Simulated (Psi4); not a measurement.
**Li4H4 ((LiH)4 ring) at HF/def2-SVPD**

Aim: the vertical ionisation energy of Li4H4 ((LiH)4 ring) at HF/def2-SVPD, from 2 runs. The job is set up through a Python script.

Program for the calculation: Psi4 1.11.

## Step 1: The molecule

Li4H4: 8 atoms, total charge 0, spin state singlet. The shape comes from GFN2-xTB, which is rough for such elements, and wasn't checked as a minimum.

Bond lengths: Li1–H2 1.576 Å, H2–Li3 1.563 Å, Li3–H4 1.557 Å, H4–Li5 1.599 Å, Li5–H6 1.575 Å, H6–Li7 1.563 Å, Li1–H8 1.599 Å, Li7–H8 1.560 Å. Angles: Li1–H2–Li3 134.5°, Li3–H4–Li5 101.7°, Li5–H6–Li7 134.1°, Li1–H8–Li7 101.4°, H2–Li1–H8 124.9°, H2–Li3–H4 142.2°, H4–Li5–H6 125.0°, H6–Li7–H8 141.8°.

## Step 2: A single-point energy at HF/def2-SVPD

Contents of job.py:

```python
import psi4

psi4.set_memory(1600000000)
psi4.set_num_threads(1)
psi4.core.set_output_file('h4li4.out', False)

molecule = psi4.geometry("""
Li    -1.115520     0.420030     1.699040
H     -1.201690     1.151130     0.305550
Li    -0.324680     1.149850    -0.988510
H     -0.071580     0.353000    -2.302380
Li     0.409450    -1.062390    -1.735090
H      1.040870    -1.298550    -0.311700
Li     1.052250    -0.483230     1.022000
H      0.210880    -0.229830     2.311080
symmetry c1
""")

psi4.set_options({
    'basis': 'def2-SVPD',
    'reference': 'rhf',
    'puream': True,
    'e_convergence': 1e-09,
    'd_convergence': 1e-08,
    'scf_type': 'pk',
})

E, wfn = psi4.energy("hf", return_wfn=True)
print(f'hf energy: {E:.10f} Eh')
for k, v in sorted(psi4.core.scalar_variables().items()):
    print(f'{k:45s} {v:18.10f}')
```

The run is started by

```bash
$ python job.py
```

h4li4.out, cut to the lines that bear on the results:

```text
[...]
  Running in c1 symmetry.
[...]
  Nuclear repulsion =   22.743850395471192
[...]
  Multiplicity = 1
[...]
  Nalpha       = 8
  Nbeta        = 8
[...]
    Number of basis functions: 80
[...]
   @RHF iter   1:   -32.06887895742956   -8.64772e-01   2.17444e-03 ADIIS/DIIS
[...]
   @RHF iter   8:   -32.09776463303332   -1.66693e-11   4.59031e-09 DIIS
[...]
    Orbital Energies [Eh]
    ---------------------
    Doubly Occupied:
       1A     -2.382896     2A     -2.382737     3A     -2.376261
       4A     -2.376160     5A     -0.403036     6A     -0.375067
       7A     -0.354478     8A     -0.354015
[...]
  @RHF Final Energy:   -32.09776463303332
   => Energetics <=
    Nuclear Repulsion Energy =             22.7438503954711919
    One-Electron Energy =                 -87.6739298284990412
    Two-Electron Energy =                  32.8323147999945348
    Total Energy =                        -32.0977646330333215
[...]
 Multipole Moments:
 ------------------------------------------------------------------------------------
     Multipole            Electronic (a.u.)      Nuclear  (a.u.)        Total (a.u.)
 ------------------------------------------------------------------------------------
 L = 1.  Multiply by 2.5417464519 to convert [e a0] to [Debye]
 Dipole X            :          0.0269971           -0.0404516           -0.0134545
 Dipole Y            :          0.0488110           -0.0456138            0.0031971
 Dipole Z            :         -0.0157960            0.0048049           -0.0109911
 Magnitude           :                                                    0.0176649
[...]
```

On the terminal:

```text
hf energy: -32.0977646330 Eh
CURRENT ENERGY                                    -32.0977646330
CURRENT REFERENCE ENERGY                          -32.0977646330
DD SOLVATION ENERGY                                 0.0000000000
HF KINETIC ENERGY                                  32.4645396825
HF POTENTIAL ENERGY                               -64.5623043156
HF TOTAL ENERGY                                   -32.0977646330
HF VIRIAL RATIO                                     1.9887022871
NUCLEAR REPULSION ENERGY                           22.7438503955
ONE-ELECTRON ENERGY                               -87.6739298285
PCM POLARIZATION ENERGY                             0.0000000000
PE ENERGY                                           0.0000000000
SCF ITERATION ENERGY                              -32.0977646330
SCF ITERATIONS                                      8.0000000000
SCF TOTAL ENERGY                                  -32.0977646330
TWO-ELECTRON ENERGY                                32.8323148000
```

Wall time 3 s (1 thread of Intel Xeon Platinum 8488C (Sapphire Rapids), shared host); peak memory 0.25 GiB.

## Step 3: The doublet cation: energy and forces at UHF/def2-SVPD

Contents of h4li4.xyz:

```xyz
8
H4Li4
Li    -1.115520     0.420030     1.699040
H     -1.201690     1.151130     0.305550
Li    -0.324680     1.149850    -0.988510
H     -0.071580     0.353000    -2.302380
Li     0.409450    -1.062390    -1.735090
H      1.040870    -1.298550    -0.311700
Li     1.052250    -0.483230     1.022000
H      0.210880    -0.229830     2.311080
```

Contents of h4li4.py:

```python
import psi4

psi4.set_memory('1600 MB')
psi4.set_num_threads(1)
psi4.set_output_file('output.dat', False)

with open('h4li4.xyz') as f:
    atoms = ''.join(f.readlines()[2:])
m = psi4.geometry('1 2\n' + atoms + 'symmetry c1\nno_reorient\nno_com')

psi4.set_options({
    'basis': 'def2-SVPD',
    'reference': 'uhf',
    'puream': True,
    'e_convergence': 1e-09,
    'd_convergence': 1e-08,
    'scf_type': 'pk',
    'maxiter': 200,
})

energy_value, wavefunction = psi4.gradient("scf", molecule=m, return_wfn=True)
psi4.oeprop(wavefunction, "LOWDIN_CHARGES", "MULLIKEN_CHARGES", "QUADRUPOLE", title="SCF")
print('gradient / Eh bohr^-1')
print(energy_value.np.round(6))
print(f'energy = {wavefunction.energy():.10f} Eh')
for k, v in sorted(psi4.core.scalar_variables().items()):
    print(f'{k:45s} {v:18.10f}')
```

The run is started by

```bash
$ python h4li4.py
```

output.dat, cut to the lines that bear on the results:

```text
[...]
  Running in c1 symmetry.
[...]
  Nuclear repulsion =   22.743850395471188
[...]
  Multiplicity = 2
[...]
  Nalpha       = 8
  Nbeta        = 7
[...]
    Number of basis functions: 80
[...]
   @UHF iter   1:   -31.74900461733626   -5.44897e-01   1.51405e-03 ADIIS/DIIS
[...]
   @UHF iter  21:   -31.76958930647663   -4.91696e-12   2.29444e-09 DIIS
[...]
   @S^2 Observed:                8.097445801E-01
[...]
  @UHF Final Energy:   -31.76958930647663
   => Energetics <=
    Nuclear Repulsion Energy =             22.7438503954711884
    One-Electron Energy =                 -84.2131193601158543
    Two-Electron Energy =                  29.6996796581680371
    Total Energy =                        -31.7695893064766324
  UHF NO Occupations:
  HONO-2 :    6  A 1.9945301
  HONO-1 :    7  A 1.9767545
[...]
  -Total Gradient:
     Atom            X                  Y                   Z
    ------   -----------------  -----------------  -----------------
       1        0.033028987225    -0.006494559970    -0.015050458321
       2       -0.000651281610     0.000533531581    -0.001631453858
       3        0.001519634392    -0.030448629834    -0.004004038936
       4        0.000882471942    -0.002177934326     0.019859838048
       5       -0.003681684173     0.032903901501     0.017663874041
       6        0.000378354940    -0.000369176581     0.001334390394
       7       -0.030260627706     0.002964663151     0.001784138994
       8       -0.001215855008     0.003088204478    -0.019956290363
[...]
 Multipole Moments:
 ------------------------------------------------------------------------------------
     Multipole            Electronic (a.u.)      Nuclear  (a.u.)        Total (a.u.)
 ------------------------------------------------------------------------------------
 L = 1.  Multiply by 2.5417464519 to convert [e a0] to [Debye]
 Dipole X            :          0.0160996            0.0812204            0.0973200
 Dipole Y            :         -0.0502567            0.0917084            0.0414517
 Dipole Z            :         -0.0087594           -0.0096943           -0.0184537
 Magnitude           :                                                    0.1073777
 L = 2.  Multiply by 1.3450342976 to convert [e a0^2] to [Debye ang]
 Quadrupole XX       :        -44.5760704           37.3215817           -7.2544887
 Quadrupole XY       :         29.5735884          -29.1568015            0.4167869
[...]
```

The script printed:

```text
gradient / Eh bohr^-1
[[ 0.033029 -0.006495 -0.01505 ]
 [-0.000651  0.000534 -0.001631]
 [ 0.00152  -0.030449 -0.004004]
 [ 0.000882 -0.002178  0.01986 ]
 [-0.003682  0.032904  0.017664]
 [ 0.000378 -0.000369  0.001334]
 [-0.030261  0.002965  0.001784]
 [-0.001216  0.003088 -0.019956]]
energy = -31.7695893065 Eh
CURRENT ENERGY                                    -31.7695893065
CURRENT REFERENCE ENERGY                          -31.7695893065
DD SOLVATION ENERGY                                 0.0000000000
HF KINETIC ENERGY                                  32.2438528446
HF POTENTIAL ENERGY                               -64.0134421511
HF TOTAL ENERGY                                   -31.7695893065
HF VIRIAL RATIO                                     1.9852913502
NUCLEAR REPULSION ENERGY                           22.7438503955
ONE-ELECTRON ENERGY                               -84.2131193601
PCM POLARIZATION ENERGY                             0.0000000000
PE ENERGY                                           0.0000000000
SCF ITERATION ENERGY                              -31.7695893065
SCF ITERATIONS                                     21.0000000000
SCF TOTAL ENERGY                                  -31.7695893065
TWO-ELECTRON ENERGY                                29.6996796582
```

It took 4.8 s on 1 thread of Intel Xeon Platinum 8488C (Sapphire Rapids), shared host; peak memory 0.26 GiB.

## Step 4: Results

Level: HF/def2-SVPD.

```
                                          quantity         value
                       singlet Li4H4: total energy  -32.09776 Eh
                      singlet Li4H4: dipole moment        0.04 D
                        singlet Li4H4: HOMO energy      -9.63 eV
                        singlet Li4H4: LUMO energy       0.70 eV
                      singlet Li4H4: HOMO–LUMO gap      10.33 eV
                      doublet cation: total energy  -31.76959 Eh
doublet cation: HOMO energy (highest over α and β)     -12.01 eV
 doublet cation: LUMO energy (lowest over α and β)      -8.33 eV
                              doublet cation: ⟨S²⟩         0.810
          doublet cation: largest force on an atom    1.930 eV/Å
vertical ionisation energy (to the doublet cation)      8.930 eV
```

In words: Removing an electron at fixed nuclei costs 8.93 eV (862 kJ/mol). −ε(HOMO) before ionisation, 9.63 eV, is 0.70 eV above this ionisation energy. Mulliken charges (doublet cation) run from -0.63 on H2 to +0.84 on Li5; in a basis this large or diffuse they mean little.
